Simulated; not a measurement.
# BiTe3O: a trial structure relaxed, part 2 of 3

Aim: relax a trial structure of BiTe3O and see where it ends.

DFT PBE, scalar-relativistic, plane waves, PAW. The steps go on from the part before.

## Step 4: Final relaxation

The end of the coarse run is made exact in the group found at a tolerance of 0.06 Å and reduced to its primitive cell.

The input, input.yaml:

```yaml
crystal:
  lattice:
    - [3.9333689648, 0.0, 0.0]
    - [0.0, 3.9333689648, 0.0]
    - [0.0, 0.0, 10.3589358031]
  atoms:
    - { symbol: Bi, position: [0.0, 0.0, 0.8335010029] }
    - { symbol: Te, position: [0.5, 0.0, 0.187925994] }
    - { symbol: Te, position: [0.0, 0.5, 0.187925994] }
    - { symbol: Te, position: [0.0, 0.0, 0.5559006988] }
    - { symbol: O, position: [0.5, 0.5, 0.8429483303] }
basis:
  ecutwfc: 420
kpoints:
  mp_grid: { grid: [10, 10, 4] }
hamiltonian:
  xc: pbe
scf:
  occupations: { method: gaussian, width: 0.1 }
output:
  forces: true
  stress: true
  eigenvalues: true
  write_density: true
  write_potential: true
  elf: true
  volumetric_format: npy
relax:
  adjacent_minimum: "off"
  f_tol: 0.01
  max_steps: 80
  cell: { stress_tol: 0.05 }
```

The run is started by

```sh
> dft run input.yaml --threads 1 --pin off --max-ram 2560MiB --backend cpu --events-out ev --progress --plain --runs-dir out
```

The program printed:

```text
Warning: RAYON_NUM_THREADS=1 ignored (pool sized by the plan → 1); use --threads N
Engine: dft, aarch64-unknown-linux-gnu
Pseudopotentials: kind: paw
Pseudopotential: Bi, paw, valence charge 15, recommended cutoff 420 eV (normal), Bi.paw
Pseudopotential: Te, paw, valence charge 16, recommended cutoff 420 eV (normal), Te.paw
Pseudopotential: O, paw, valence charge 6, recommended cutoff 420 eV (normal), O.paw
Functional definition: PBE
  parameter kappa = 0.804
  parameter beta = 0.06672455060314922
  exchange = pbe_x(kappa = kappa, mu = beta*pi^2/3)
  correlation = pbe_c(beta = beta)
Crystal: 5 atoms, lattice volume = 160.267 Å³
Basis set: ecut = 420 eV, 3139 PW (Γ), exchange–correlation on 54×54×144 points (8 copies of the dense FFT grid, shifted against one another)
Bands: 42, of which v1, the nominal top of the filled ones, is band 35 counted from 1 (34 counted from 0)
Symmetry: 8 space group operations
Space group: P4mm (ITA 99), of the structure as read, at distance tolerance 5.4e-5 Å
k-points: 63 of 400 (time reversal used)
Non-local potential: Bi, projectors of the file, l = 0: 2, l = 1: 2, l = 2: 2, l = 3: 2
Non-local potential: Te, projectors of the file, l = 0: 2, l = 1: 2, l = 2: 2, l = 3: 2
Non-local potential: O, projectors of the file, l = 0: 2, l = 1: 2, l = 2: 1
PAW form: soft (Blöchl's): semilocal exchange-correlation on the pseudo side does not see the compensation charge
PAW one-centre angular grid: Bi, 590 points (default); XC on 64 Gauss nodes
PAW one-centre angular grid: Te, 590 points (default); XC on 64 Gauss nodes
PAW one-centre angular grid: O, 110 points (default); XC on 64 Gauss nodes
Initial density: superposition of atomic densities (neutral atoms: chi_scale 0, normalization atom), corrected by the library's trained network
Initial wavefunctions: pseudopotential atomic-orbital guess
Functional: x = pbe(κ = 0.804, μ = 0.2195149727645171), c = pbe(β = 0.06672455060314922)
SCF iter   1: F=—  HF=-33900.363664 eV  |F-HF|=—  |Δ(HF+E_count)|=         —  Δρ=5.02e-3  dr2=3.30e-1  ethr=1.77e-3  ⟨swp⟩=8.3  Hψ=11940  notcnv=0
preconditioner: auto → LDOS  [metal: Δε(μ)=0.024 eV  Ē_g=8.879 eV  σ=0.100 eV  W_gap=0.13  n_scr=38 (ndim 8)  ℏωp=15.8 eV  f_vac=0.056  D(μ)=1.59/eV (n_scr^D=4)  β→1.0]
SCF iter   2: F=—  HF=-33900.336190 eV  |F-HF|=—  |Δ(HF+E_count)|=   2.75e-2  Δρ=6.33e-3  dr2=1.17e-1  ethr=4.78e-4  ⟨swp⟩=2.9  Hψ=4793  notcnv=0  defer=99
SCF iter   3: F=—  HF=-33900.317204 eV  |F-HF|=—  |Δ(HF+E_count)|=   1.90e-2  Δρ=1.34e-3  dr2=1.61e-2  ethr=1.70e-4  ⟨swp⟩=2.0  Hψ=3950  notcnv=0  defer=99
SCF iter   4: F=—  HF=-33900.315448 eV  |F-HF|=—  |Δ(HF+E_count)|=   1.76e-3  Δρ=5.63e-4  dr2=1.12e-3  ethr=2.33e-5  ⟨swp⟩=1.9  Hψ=2695  notcnv=0  defer=99
SCF iter   5: F=—  HF=-33900.315198 eV  |F-HF|=—  |Δ(HF+E_count)|=   2.50e-4  Δρ=1.96e-4  dr2=2.10e-4  ethr=1.62e-6  ⟨swp⟩=2.0  Hψ=3769  notcnv=0  defer=99
SCF iter   6: F=—  HF=-33900.315174 eV  |F-HF|=—  |Δ(HF+E_count)|=   2.40e-5  Δρ=6.13e-5  dr2=1.72e-5  ethr=3.04e-7  ⟨swp⟩=1.8  Hψ=2664  notcnv=0  defer=99
SCF iter   7: F=—  HF=-33900.315184 eV  |F-HF|=—  |Δ(HF+E_count)|=   9.62e-6  Δρ=2.28e-5  dr2=1.09e-6  ethr=2.49e-8  ⟨swp⟩=2.0  Hψ=3182  notcnv=0  defer=97
SCF iter   8: F=—  HF=-33900.315184 eV  |F-HF|=—  |Δ(HF+E_count)|=   2.26e-7  Δρ=8.04e-6  dr2=2.17e-7  ethr=1.58e-9  ⟨swp⟩=2.8  Hψ=4531  notcnv=0  defer=97
SCF iter   9: F=—  HF=-33900.315184 eV  |F-HF|=—  |Δ(HF+E_count)|=   6.03e-8  Δρ=3.34e-6  dr2=1.53e-7  ethr=1.45e-10  ⟨swp⟩=16.6  Hψ=20310  notcnv=0
SCF iter  10: F=-33900.315184 eV  HF=-33900.315184 eV  |F-HF|=2.18e-11  |Δ(HF+E_count)|=   8.90e-9  Δρ=7.81e-7  dr2=1.23e-9  ethr=1.45e-10  ⟨swp⟩=8.1  Hψ=16753  notcnv=0
SCF 1 converged in 10 iterations: F = -33900.315184 eV  dr2 = 1.23e-9
relax step   1: F+E_penalty+E_count = -33900.31518378 eV  Δ(F+E_penalty+E_count) = +0.000e0 eV  max|allowed force component| = 7.853e-2 eV/Å  Δτ_max = 0.0000 Å  P = +0.460 GPa  Ω = 160.267 Å³  (10 SCF iters, dr2 threshold 1.00e-7 eV, accepted)
Crystal: 5 atoms, lattice volume = 164.429 Å³
Basis set: ecut = 420 eV, 3235 PW (Γ), exchange–correlation on 54×54×144 points (8 copies of the dense FFT grid, shifted against one another)
Initial density: handed on by an earlier stage of this run
Initial wavefunctions: those handed on with the density
iter 1 solved again at ethr=5.64e-4 eV; its pass at ethr=3.10e-3 eV (dr2=3.89e-1 eV) is discarded
SCF iter   1: F=—  HF=-33900.328800 eV  |F-HF|=—  |Δ(HF+E_count)|=         —  Δρ=8.47e-3  dr2=3.90e-1  ethr=5.64e-4  ⟨swp⟩=1.0  Hψ=13645  notcnv=0
preconditioner: auto → LDOS  [metal: Δε(μ)=0.014 eV  Ē_g=8.829 eV  σ=0.100 eV  W_gap=0.08  n_scr=38 (ndim 8)  ℏωp=15.6 eV  f_vac=0.106  D(μ)=2.01/eV (n_scr^D=4)  β→1.0]
SCF iter   2: F=—  HF=-33900.306444 eV  |F-HF|=—  |Δ(HF+E_count)|=   2.24e-2  Δρ=4.29e-3  dr2=1.57e-1  ethr=5.64e-4  ⟨swp⟩=3.5  Hψ=4079  notcnv=0
SCF iter   3: F=—  HF=-33900.287833 eV  |F-HF|=—  |Δ(HF+E_count)|=   1.86e-2  Δρ=1.59e-3  dr2=1.50e-2  ethr=2.27e-4  ⟨swp⟩=3.6  Hψ=5420  notcnv=0  defer=116
SCF iter   4: F=—  HF=-33900.285596 eV  |F-HF|=—  |Δ(HF+E_count)|=   2.24e-3  Δρ=4.59e-4  dr2=6.20e-4  ethr=2.17e-5  ⟨swp⟩=2.0  Hψ=4353  notcnv=0  defer=116
SCF iter   5: F=—  HF=-33900.285630 eV  |F-HF|=—  |Δ(HF+E_count)|=   3.40e-5  Δρ=1.89e-4  dr2=8.66e-5  ethr=8.99e-7  ⟨swp⟩=2.0  Hψ=2899  notcnv=0  defer=116
SCF iter   6: F=—  HF=-33900.285602 eV  |F-HF|=—  |Δ(HF+E_count)|=   2.74e-5  Δρ=6.43e-5  dr2=6.73e-6  ethr=1.26e-7  ⟨swp⟩=2.0  Hψ=3137  notcnv=0  defer=116
SCF iter   7: F=—  HF=-33900.285604 eV  |F-HF|=—  |Δ(HF+E_count)|=   1.66e-6  Δρ=1.82e-5  dr2=7.66e-7  ethr=9.75e-9  ⟨swp⟩=2.0  Hψ=3273  notcnv=0  defer=116
SCF iter   8: F=-33900.285604 eV  HF=-33900.285604 eV  |F-HF|=1.84e-8  |Δ(HF+E_count)|=   1.25e-7  Δρ=5.72e-6  dr2=5.57e-8  ethr=7.25e-10  ⟨swp⟩=16.7  Hψ=21656  notcnv=0
SCF 2 converged in 8 iterations: F = -33900.285604 eV  dr2 = 5.57e-8
relax step   2: F+E_penalty+E_count = -33900.28560394 eV  Δ(F+E_penalty+E_count) = +2.958e-2 eV  max|allowed force component| = 2.486e-1 eV/Å  Δτ_max = 0.1936 Å  P = -0.162 GPa  Ω = 164.429 Å³  energy of the carried Pulay correction = -2.637e-3 eV  (8 SCF iters, dr2 threshold 5.00e-7 eV, rejected (line search))
Crystal: 5 atoms, lattice volume = 162.404 Å³
Basis set: ecut = 420 eV, 3211 PW (Γ), exchange–correlation on 54×54×144 points (8 copies of the dense FFT grid, shifted against one another)
iter 1 solved again at ethr=2.72e-4 eV; its pass at ethr=3.10e-3 eV (dr2=1.88e-1 eV) is discarded
SCF iter   1: F=—  HF=-33900.342862 eV  |F-HF|=—  |Δ(HF+E_count)|=         —  Δρ=6.76e-3  dr2=1.94e-1  ethr=2.72e-4  ⟨swp⟩=1.0  Hψ=13533  notcnv=0
preconditioner: auto → LDOS  [metal: Δε(μ)=0.066 eV  Ē_g=8.818 eV  σ=0.100 eV  W_gap=0.33  n_scr=38 (ndim 8)  ℏωp=15.7 eV  f_vac=0.068  D(μ)=2.46/eV (n_scr^D=8)  β→1.0]
SCF iter   2: F=—  HF=-33900.335725 eV  |F-HF|=—  |Δ(HF+E_count)|=   7.14e-3  Δρ=3.47e-3  dr2=9.59e-2  ethr=2.72e-4  ⟨swp⟩=3.2  Hψ=4001  notcnv=0
SCF iter   3: F=—  HF=-33900.322876 eV  |F-HF|=—  |Δ(HF+E_count)|=   1.28e-2  Δρ=2.33e-3  dr2=2.29e-2  ethr=1.39e-4  ⟨swp⟩=3.6  Hψ=5769  notcnv=0  defer=90
SCF iter   4: F=—  HF=-33900.319308 eV  |F-HF|=—  |Δ(HF+E_count)|=   3.57e-3  Δρ=4.30e-4  dr2=1.39e-3  ethr=3.32e-5  ⟨swp⟩=2.0  Hψ=3022  notcnv=0  defer=90
SCF iter   5: F=—  HF=-33900.319223 eV  |F-HF|=—  |Δ(HF+E_count)|=   8.48e-5  Δρ=1.96e-4  dr2=1.04e-4  ethr=2.02e-6  ⟨swp⟩=2.0  Hψ=3172  notcnv=0  defer=90
SCF iter   6: F=—  HF=-33900.319215 eV  |F-HF|=—  |Δ(HF+E_count)|=   8.31e-6  Δρ=5.39e-5  dr2=9.37e-6  ethr=1.51e-7  ⟨swp⟩=2.0  Hψ=3108  notcnv=0  defer=90
SCF iter   7: F=—  HF=-33900.319229 eV  |F-HF|=—  |Δ(HF+E_count)|=   1.42e-5  Δρ=1.64e-5  dr2=6.50e-7  ethr=1.36e-8  ⟨swp⟩=2.0  Hψ=3095  notcnv=0  defer=90
SCF iter   8: F=—  HF=-33900.319227 eV  |F-HF|=—  |Δ(HF+E_count)|=   1.72e-6  Δρ=5.07e-6  dr2=5.07e-8  ethr=9.42e-10  ⟨swp⟩=2.0  Hψ=4061  notcnv=0  defer=90
SCF iter   9: F=—  HF=-33900.319227 eV  |F-HF|=—  |Δ(HF+E_count)|=   2.92e-8  Δρ=1.74e-6  dr2=1.05e-8  ethr=7.34e-11  ⟨swp⟩=2.0  Hψ=4075  notcnv=0  defer=90
SCF iter  10: F=—  HF=-33900.319227 eV  |F-HF|=—  |Δ(HF+E_count)|=   1.12e-9  Δρ=5.98e-7  dr2=8.24e-10  ethr=1.52e-11  ⟨swp⟩=2.0  Hψ=3757  notcnv=0  defer=90
SCF iter  11: F=—  HF=-33900.319227 eV  |F-HF|=—  |Δ(HF+E_count)|=  2.26e-10  Δρ=2.24e-7  dr2=9.15e-11  ethr=1.19e-12  ⟨swp⟩=2.0  Hψ=3744  notcnv=0  defer=90
SCF iter  12: F=-33900.319227 eV  HF=-33900.319227 eV  |F-HF|=7.28e-12  |Δ(HF+E_count)|=  3.64e-11  Δρ=8.48e-8  dr2=1.84e-11  ethr=1.00e-12  ⟨swp⟩=13.3  Hψ=14911  notcnv=0
SCF 3 converged in 12 iterations: F = -33900.319227 eV  dr2 = 1.84e-11
relax step   3: F+E_penalty+E_count = -33900.31922734 eV  Δ(F+E_penalty+E_count) = -4.044e-3 eV  max|allowed force component| = 3.694e-2 eV/Å  Δτ_max = 0.0583 Å  P = +0.092 GPa  Ω = 162.404 Å³  energy of the carried Pulay correction = -1.362e-3 eV  (12 SCF iters, accepted)
[... from here on, the SCF cycles and remarks between the steps are left out ...]
relax step   4: F+E_penalty+E_count = -33900.31969893 eV  Δ(F+E_penalty+E_count) = -4.716e-4 eV  max|allowed force component| = 2.084e-2 eV/Å  Δτ_max = 0.0087 Å  P = +0.072 GPa  Ω = 162.755 Å³  energy of the carried Pulay correction = -1.584e-3 eV  (6 SCF iters, dr2 threshold 1.48e-7 eV, accepted)
relax step   5: F+E_penalty+E_count = -33900.31401897 eV  Δ(F+E_penalty+E_count) = +5.680e-3 eV  max|allowed force component| = 2.438e-1 eV/Å  Δτ_max = 0.0122 Å  P = -0.292 GPa  Ω = 165.167 Å³  energy of the carried Pulay correction = -3.098e-3 eV  (7 SCF iters, dr2 threshold 1.07e-7 eV, rejected (line search))
relax step   6: F+E_penalty+E_count = -33900.31999701 eV  Δ(F+E_penalty+E_count) = -2.981e-4 eV  max|allowed force component| = 1.374e-2 eV/Å  Δτ_max = 0.0089 Å  P = +0.001 GPa  Ω = 163.911 Å³  energy of the carried Pulay correction = -2.313e-3 eV  (10 SCF iters, accepted)
relax step   7: F+E_penalty+E_count = -33900.31969256 eV  Δ(F+E_penalty+E_count) = +3.045e-4 eV  max|allowed force component| = 5.277e-3 eV/Å  Δτ_max = 0.0165 Å  P = +0.008 GPa  Ω = 164.741 Å³  energy of the carried Pulay correction = -2.832e-3 eV  (7 SCF iters, dr2 threshold 1.18e-8 eV, accepted)
relax step   8: F+E_penalty+E_count = -33900.32329712 eV  Δ(F+E_penalty+E_count) = -3.605e-3 eV  max|allowed force component| = 5.363e-3 eV/Å  Δτ_max = 0.0000 Å  P = +0.036 GPa  Ω = 164.741 Å³  stress off target by 7.99e-2 GPa  SCF on the basis re-selected at this cell (its energy is not comparable with the rows above)  (8 SCF iters)
relax step   9: F+E_penalty+E_count = -33900.32288545 eV  Δ(F+E_penalty+E_count) = +4.117e-4 eV  max|allowed force component| = 5.157e-3 eV/Å  Δτ_max = 0.0122 Å  P = -0.000 GPa  Ω = 165.607 Å³  energy of the carried Pulay correction = -6.026e-4 eV  (7 SCF iters, dr2 threshold 1.59e-8 eV, accepted)
relax step  10: F+E_penalty+E_count = -33900.32271979 eV  Δ(F+E_penalty+E_count) = +1.657e-4 eV  max|allowed force component| = 1.066e-2 eV/Å  Δτ_max = 0.0109 Å  P = -0.003 GPa  Ω = 165.792 Å³  energy of the carried Pulay correction = -7.330e-4 eV  (9 SCF iters, rejected (line search))
relax step  11: F+E_penalty+E_count = -33900.32278973 eV  Δ(F+E_penalty+E_count) = +9.572e-5 eV  max|allowed force component| = 2.160e-4 eV/Å  Δτ_max = 0.0030 Å  P = +0.003 GPa  Ω = 165.760 Å³  energy of the carried Pulay correction = -7.118e-4 eV  (9 SCF iters, accepted)
iter 1 solved again at ethr=3.27e-7 eV; its pass at ethr=3.10e-3 eV (dr2=2.25e-4 eV) is discarded
SCF iter   1: F=—  HF=-33900.322548 eV  |F-HF|=—  |Δ(HF+E_count)|=         —  Δρ=1.25e-4  dr2=8.02e-7  ethr=3.27e-7  ⟨swp⟩=3.3  Hψ=18528  notcnv=0
preconditioner: auto → LDOS  [metal: Δε(μ)=0.049 eV  Ē_g=8.816 eV  σ=0.100 eV  W_gap=0.26  n_scr=38 (ndim 8)  ℏωp=15.5 eV  f_vac=0.080  D(μ)=2.58/eV (n_scr^D=8)  β→1.0]
SCF iter   2: F=—  HF=-33900.323500 eV  |F-HF|=—  |Δ(HF+E_count)|=   9.52e-4  Δρ=2.22e-5  dr2=8.57e-7  ethr=1.16e-9  ⟨swp⟩=2.9  Hψ=5036  notcnv=0
SCF iter   3: F=—  HF=-33900.323499 eV  |F-HF|=—  |Δ(HF+E_count)|=   1.43e-6  Δρ=1.31e-5  dr2=2.90e-7  ethr=1.16e-9  ⟨swp⟩=2.0  Hψ=3549  notcnv=0
SCF iter   4: F=—  HF=-33900.323500 eV  |F-HF|=—  |Δ(HF+E_count)|=   1.28e-6  Δρ=2.72e-6  dr2=1.54e-8  ethr=4.21e-10  ⟨swp⟩=2.0  Hψ=3125  notcnv=0
SCF iter   5: F=—  HF=-33900.323500 eV  |F-HF|=—  |Δ(HF+E_count)|=   7.70e-8  Δρ=9.14e-7  dr2=2.46e-9  ethr=2.23e-11  ⟨swp⟩=2.4  Hψ=4283  notcnv=0
SCF iter   6: F=—  HF=-33900.323500 eV  |F-HF|=—  |Δ(HF+E_count)|=   5.36e-9  Δρ=2.69e-7  dr2=1.73e-10  ethr=3.56e-12  ⟨swp⟩=2.7  Hψ=4659  notcnv=0
SCF iter   7: F=-33900.323500 eV  HF=-33900.323500 eV  |F-HF|=7.28e-12  |Δ(HF+E_count)|=  2.11e-10  Δρ=9.56e-8  dr2=3.18e-11  ethr=1.00e-12  ⟨swp⟩=8.5  Hψ=14011  notcnv=0
SCF 12 converged in 7 iterations: F = -33900.323500 eV  dr2 = 3.18e-11
relax step  12: F+E_penalty+E_count = -33900.32349987 eV  Δ(F+E_penalty+E_count) = -7.101e-4 eV  max|allowed force component| = 2.304e-4 eV/Å  Δτ_max = 0.0000 Å  P = +0.005 GPa  Ω = 165.760 Å³  stress off target by 7.74e-3 GPa  SCF on the basis re-selected at this cell (its energy is not comparable with the rows above)  (7 SCF iters)
basis re-selected at this cell: Δ(F+E_penalty+E_count) = -7.101e-4 eV, ΔP = +0.003 GPa vs the last step (what re-selecting the basis moved, of the pressure what is left beyond the Pulay correction that the steps carried, after the strain that the cell walked since its last selection, with what the two solves' SCF thresholds leave and, on support functions, any second-order correction that the steps lacked; it is no measure of the basis error at this ecutwfc). This SCF's stress stands 7.74e-3 GPa from its target on what of the cell is left free (relax.cell.stress_tol is 5.00e-2 GPa) and its largest allowed force component is 2.30e-4 eV/Å (relax.f_tol is 1.00e-2 eV/Å): within both
SCF converged after 7 iterations
Free energy (F): -33900.323500 eV
Harris-Foulkes:  -33900.323500 eV  (|F-HF|=7.28e-12)
Internal energy: -33900.310602 eV  (E = F + TS)
E sigma→0 (E₀):  -33900.317051 eV
Entropy (-TS):   -0.012898 eV (-2.580 meV/atom)
Fermi energy:    6.735915 eV
--- Per-component energies (eV) ---
  E_band       = -1043.871494
  E_kinetic    = 1009.837681
  E_local      = -7096.319360  (includes V_loc(G=0)·N_el)
  E_nonlocal   = -320.805957
  E_hartree    = 3684.796560
  E_xc         = -595.320911
  E_vxc        = -546.767992  (∫ρ·V_xc dr)
  E_paw        = -24806.245340  (= ΣΔE_a)
  E_vpaw       = -1459.410292  (= ΣTr[D̂ρ^β])
  E_aug_tail   = 0.001283  (compensation charges beyond the density's cutoff)
  E_ewald      = -5776.254558
  E_smearing   = -0.012898  (= −TS)
  E_closure    = -0.000000  (closes the sum)
  Σ components = -33900.323500   (vs F -33900.323500, Δ=0.00e0)
--- Forces (eV/Å), atoms counted from 1 ---
  atom   1  Bi    -0.00000000    -0.00000000    -0.00023063
  atom   2  Te    -0.00000000     0.00000000     0.00000865
  atom   3  Te     0.00000000    -0.00000000     0.00000865
  atom   4  Te     0.00000000     0.00000000     0.00003767
  atom   5  O      0.00000000     0.00000000     0.00017471
  max |Σ_I F_I| component: 9.65e-7 eV/Å
--- Stress (GPa, compression-positive) ---
        0.004279       0.000000       0.000000
        0.000000       0.004279       0.000000
        0.000000       0.000000       0.007743
  P = ⅓ Tr σ = 0.0054 GPa (0.054 kbar)
--- Band table (eV; the first three rows and the last of 63) ---
  k-point 0: bands = ["-30.8382", "-30.7145", "-30.5582", "-30.4840", "-30.4840", "-30.4800", "-30.4507", "-30.4145", "-30.4145", "-30.3342", "-29.8265", "-29.8168", "-29.8168", "-29.8096", "-29.8092", "-16.6505", "-16.5867", "-16.5713", "-16.5651", "-16.5651", "-9.4186", "-7.9229", "-4.5592", "-2.8734", "-0.4306", "2.1036", "2.1036", "2.2218", "3.6555", "4.3849", "4.3849", "6.0757", "7.1014", "7.1014", "8.1765", "9.0757", "9.4531", "10.4555", "10.4555", "11.0507", "11.0507", "11.3325"]
  k-point 1: bands = ["-30.8382", "-30.7145", "-30.5582", "-30.4840", "-30.4840", "-30.4800", "-30.4507", "-30.4145", "-30.4145", "-30.3342", "-29.8265", "-29.8168", "-29.8168", "-29.8096", "-29.8092", "-16.6505", "-16.5867", "-16.5713", "-16.5651", "-16.5651", "-9.4186", "-7.9230", "-4.5624", "-2.8624", "-0.4306", "2.0692", "2.1037", "2.1037", "3.9436", "4.3845", "4.3845", "6.0064", "7.1016", "7.1016", "8.1762", "8.7244", "9.3314", "10.4638", "10.4638", "11.0529", "11.0529", "11.9167"]
  k-point 2: bands = ["-30.8382", "-30.7145", "-30.5582", "-30.4840", "-30.4840", "-30.4800", "-30.4507", "-30.4145", "-30.4145", "-30.3342", "-29.8265", "-29.8168", "-29.8168", "-29.8096", "-29.8092", "-16.6505", "-16.5867", "-16.5713", "-16.5651", "-16.5651", "-9.4185", "-7.9231", "-4.5656", "-2.8514", "-0.4306", "1.9472", "2.1038", "2.1038", "4.2320", "4.3840", "4.3840", "5.9072", "7.1018", "7.1018", "8.1758", "8.3938", "9.3116", "10.4722", "10.4722", "11.0552", "11.0552", "12.2247"]
  k-point 62: bands = ["-30.6929", "-30.6929", "-30.6282", "-30.6282", "-30.4929", "-30.4918", "-30.4087", "-30.4078", "-30.3606", "-30.3606", "-29.8243", "-29.8177", "-29.8177", "-29.8110", "-29.8031", "-16.6114", "-16.5954", "-16.5741", "-16.5741", "-16.5606", "-9.0405", "-4.4138", "-4.4138", "-4.0728", "-2.3047", "-0.4870", "-0.4446", "2.7833", "2.7833", "4.7943", "4.9389", "4.9389", "5.3525", "5.3525", "5.8062", "9.4776", "9.5686", "9.5686", "10.6084", "11.0290", "12.1029", "13.5709"]
--- Relaxed structure (10 steps of the walk, 7 accepted, 2 SCFs on fresh bases) ---
  F+E_penalty+E_count = -33900.32349987 eV   max|allowed force component| = 2.304e-4 eV/Å   (the final SCF, on the basis selected at the relaxed cell)
  cell:  # Å, volume = 165.7598 Å³
    - [3.944392792270027, 0.0, 1.2865402430325464e-32]
    - [-1.3946235696829772e-34, 3.944392792270027, 0.0]
    - [3.38823738757914e-32, 0.0, 10.654155004740419]
  atoms:
    - { symbol: Bi, position: [-4.244556092961314e-34, 0.0, 0.8361147856275495] }
    - { symbol: Te, position: [0.5, 0.0, 0.18133473760109745] }
    - { symbol: Te, position: [2.8552060812782476e-34, 0.5, 0.18133473760109745] }
    - { symbol: Te, position: [7.5067744023317755e-34, 0.0, 0.5656272862881063] }
    - { symbol: O, position: [0.5, 0.5, 0.8437904728821495] }
```

It took 9.5 min on 1 thread of Arm Neoverse V2, shared host; peak memory 0.59 GiB.

The steps of the relaxation:

| step | energy from step 1 (eV/cell) | largest force component (eV/Å) | pressure (GPa) | volume (Å³) |
| --- | --- | --- | --- | --- |
| 1 | 0.0000 | 0.0785 | 0.46 | 160.27 |
| 2 | 0.0296 | 0.2486 | -0.16 | 164.43 |
| 3 | -0.0040 | 0.0369 | 0.09 | 162.40 |
| 4 | -0.0045 | 0.0208 | 0.07 | 162.75 |
| 5 | 0.0012 | 0.2438 | -0.29 | 165.17 |
| 6 | -0.0048 | 0.0137 | 0.00 | 163.91 |
| 7 | -0.0045 | 0.0053 | 0.01 | 164.74 |
| 8 | -0.0081 | 0.0054 | 0.04 | 164.74 |
| 9 | -0.0077 | 0.0052 | 0.00 | 165.61 |
| 10 | -0.0075 | 0.0107 | 0.00 | 165.79 |
| 11 | -0.0076 | 0.0002 | 0.00 | 165.76 |
| 12 | -0.0083 | 0.0002 | 0.01 | 165.76 |

Step 1 is the start. Steps 8, 12 each repeat the geometry before them on a plane-wave basis chosen anew, so the energy can jump there without any move. Steps 2, 5, 10 were tried and not accepted.

|  | before | after | change |
| --- | --- | --- | --- |
| a (Å) | 3.933 | 3.944 | +0.3 % |
| b (Å) | 3.933 | 3.944 | +0.3 % |
| c (Å) | 10.359 | 10.654 | +2.8 % |
| volume (Å³/atom) | 32.05 | 33.15 | +3.4 % |
| shortest distance (Å) | 2.781 | 2.789 | +0.3 % |
| space group (0.01 Å) | P4mm | P4mm | same |

The run keeps the 8 symmetry operations of the start, so it could not have lowered the symmetry.

Density in a lattice plane of the grid's cell (edges 3.94 and 10.65 Å, at 0.000 of the third edge), which holds Bi and Te.

Ten even steps from '0' (0.02 e/Å³) to '9' (15.41 e/Å³):
```
00000000
10000000
43000003
32000002
00000000
00000000
00000000
62000002
93000003
10000000
00000000
00000000
00000000
00000000
00001000
00039300
00027200
00000000
00000000
00000000
```
Columns run along the first of these edges and rows up along the second, over one cell in 8 and 20 even steps from the bottom left corner. Atoms in the plane (fractional): Bi at (1.00, 0.84), Te at (0.50, 0.18), Te at (0.00, 0.57).

ELF in the same plane.

Ten even steps from ' ' (0.01) to '@' (0.79):
```
##**--      --**
==**++..  ..++**
--::++::  ::++::
..--==::  ::==--
====--..  ..--==
####++..  ..++##
****##==..==##**
  --**##::##**--
  ::####::####::
==**%%**..**%%**
%%%%##::  ::##%%
==::          ::
      ==**==    
  ..**@@@@@@**..
  ::##**++**##::
..--++::  ::++--
  --++::  ::++--
  ::####**####::
    ==%%@@%%==  
::..  ..::..  ..
```
Columns run along the first of these edges and rows up along the second, over one cell in 8 and 20 even steps from the bottom left corner. Atoms in the plane (fractional): Bi at (1.00, 0.84), Te at (0.50, 0.18), Te at (0.00, 0.57).

Both are smooth fields of the valence electrons: close to the nuclei they are not physical.

Outside the cores ELF peaks at 0.88 beside O, off the lines to its neighbours, 0.7 Å from O; 0.82 beside Te, off the lines to its neighbours, 1.4 Å from Te; 0.69 on the Te–Bi line, 1.3 Å from Te.

(Part 2 of 3 ends here.)
